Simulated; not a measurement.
SbC: relaxation of cell and atoms with PBEsol

SbC:

```xyz
2
Lattice="3.1147 0.0000 0.0000 0.0000 3.1147 0.0000 0.0000 0.0000 3.1147" Properties=species:S:1:pos:R:3 pbc="T T T"
Sb    1.5573    1.5573    1.5573
C     0.0000    0.0000    0.0000
```

The cell was built by a generator and needn't be a form met in nature.

| Item | Value |
| --- | --- |
| Program | unnamed code |
| Task | relaxation of cell and atoms |
| Functional | PBEsol |
| Potentials or basis | built-in PAW |
| Cutoff | 420 eV (not typed: the program's choice for these potentials) |
| k mesh | 9 × 9 × 9 |
| Occupations | fermi-dirac, width 0.05 eV |
| Spin | no spin polarisation |
| Target pressure | 30 GPa |
| Target pressure (GPa) | 30 |

```yaml
Relaxed_volume: 12.05 Å³/atom
Relaxed_cell: a = 2.888 Å, b = 2.888 Å, c = 2.888 Å, α = 90.00°, β = 90.00°, γ = 90.00°
Space_group_after_relaxing_to_0.05_Å: Pm-3m (No. 221)
Energy_change_on_relaxing_the_enthalpy_is_what_falls: +172.5 meV/atom
Ionic_steps: 8
Pressure_after_relaxing: 30.0 GPa
Band_gap_on_the_k_mesh: none (metal or under the smearing width)
```

Step by step:
```csv
step,energy change (eV),largest force (eV/Å),volume (Å³)
1,0.0000,0.0000,30.22
2,0.0838,0.0000,26.01
3,0.4895,0.0000,23.39
4,0.3237,0.0000,24.19
5,0.3368,0.0000,24.12
6,0.3412,0.0000,24.12
7,0.3449,0.0000,24.10
8,0.3449,0.0000,24.10
```

Final structure:
```
CELL_PARAMETERS angstrom
2.88842 0.00000 0.00000
0.00000 2.88842 0.00000
0.00000 0.00000 2.88842
ATOMIC_POSITIONS crystal
Sb 0.50000 0.50000 0.50000
C 0.00000 0.00000 0.00000
```

Levels at points of the mesh, in eV from the Fermi level:
```csv
k point,band 6,band 7,band 8,band 9,band 10,band 11,band 12,band 13
"(0.00, 0.00, 0.00)",-17.58,-2.44,-2.21,-2.21,-2.21,5.61,5.61,10.07
```

Wall time 2.8 s on 2 threads of Intel(R) Xeon(R) 6975P-C (Granite Rapids), on a shared host, peak memory 0.36 GiB.

Caveat: the volume moved by over 15 %; the plane-wave basis is chosen anew once the cell has moved, so the energies of steps on either side of that aren't comparable; the PAW data sets come from PBE, with cores solved anew for the run's functional, which leaves a small shift of forces and pressure. Spin-orbit coupling is left out, which matters for the levels of Sb.
